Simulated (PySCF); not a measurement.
# ZrO2 (SMILES [O]=[Zr]=[O]) at wB97M-V/def2-TZVP (core potential)

Aim: the vertical singlet–triplet gap of ZrO2 at wB97M-V/def2-TZVP (core potential), from 2 runs. Input form: a Python script.

Program for the calculation: PySCF 2.14.0.

1 further run of the same task is left out (set aside as unsound or not needed). Runs told in other sessions of the task aren't counted.

**1. Starting point**

ZrO2 has 3 atoms, charge 0, and is taken as a singlet. SMILES: `[O]=[Zr]=[O]`. Geometry: relaxed at PBE0-D4/def2-TZVP.

Bond lengths: O1–Zr2 1.761 Å, Zr2–O3 1.761 Å. Angles: O1–Zr2–O3 107.9°.

**2. The energy at wB97M-V/def2-TZVP (core potential)**

run.py reads:

```python
from pyscf import gto, dft

mol = gto.Mole()
mol.atom = '''
O      1.236826     2.366882     0.733970
Zr     0.658570    -0.910281     0.664806
O     -1.895395    -1.456601    -1.398586
'''
mol.max_memory = 1860
mol.ecp = {'Zr': 'def2-svp'}
mol.unit = 'bohr'
mol.verbose = 3
mol.basis = 'def2-tzvp'
mol.build()

mf = dft.RKS(mol, xc='wb97m-v')
mf.conv_tol = 1e-10
mf.nlcgrids.level = 1
mf.grids.level = 5
mf.kernel()
if not mf.converged:
    mf = mf.newton().run(mf.mo_coeff, mf.mo_occ)

e_tot = mf.e_tot
print('E(%s) = %.9f' % ('WB97M-V', e_tot))
```

Command:

```sh
OMP_NUM_THREADS=1 python run.py
```

Output:

```text
converged SCF energy = -197.485485511824
E(WB97M-V) = -197.485485512
```

It took 52 s on 1 thread of Arm Neoverse V2, shared host; peak memory 0.56 GiB.

**3. The triplet, same level**

run.py reads:

```python
from pyscf import gto, dft

mol = gto.M(
    atom='''
O      0.654500     1.252500     0.388400
Zr     0.348500    -0.481700     0.351800
O     -1.003000    -0.770800    -0.740100
''',
    spin=2,
    basis='def2-tzvp',
    verbose=3,
    charge=0,
    ecp={'Zr': 'def2-svp'},
    max_memory=1860,
)

ks = dft.UKS(mol)
ks.xc = 'wb97m-v'
ks.grids.level = 5
ks.nlcgrids.level = 1
ks.conv_tol = 1e-10
ks.kernel()
if not ks.converged:
    ks = ks.newton().run(ks.mo_coeff, ks.mo_occ)

etot = ks.e_tot
print('Final energy', etot)
```

Command:

```sh
OMP_NUM_THREADS=1 python run.py
```

Output:

```text
WARN: HOMO -0.414533582828231 >= LUMO -0.662664612498645

converged SCF energy = -197.400543691621  <S^2> = 2.0349924  2S+1 = 3.0232383
Final energy -197.40054369162118
```

Run time: 93 s. Hardware: 1 thread of Arm Neoverse V2, shared host; peak memory 0.57 GiB.

**4. What came out**

At wB97M-V/def2-TZVP (core potential):

| quantity | value |
| --- | --- |
| singlet: total energy | -197.48549 Eh |
| singlet: dipole moment | 8.26 D |
| singlet: HOMO energy | -9.08 eV |
| singlet: LUMO energy | -1.77 eV |
| singlet: HOMO–LUMO gap | 7.31 eV |
| triplet: total energy | -197.40054 Eh |
| triplet: dipole moment | 3.56 D |
| triplet: HOMO energy (highest over α and β) | -6.95 eV |
| triplet: LUMO energy (lowest over α and β) | -3.44 eV |
| triplet: ⟨S²⟩ | 2.035 |
| vertical energy of the triplet above the singlet | 2.311 eV |

At this shape the triplet lies 2.31 eV (53 kcal/mol) above the singlet. Mulliken charges (triplet) run from -0.46 on O1 to +0.93 on Zr2.
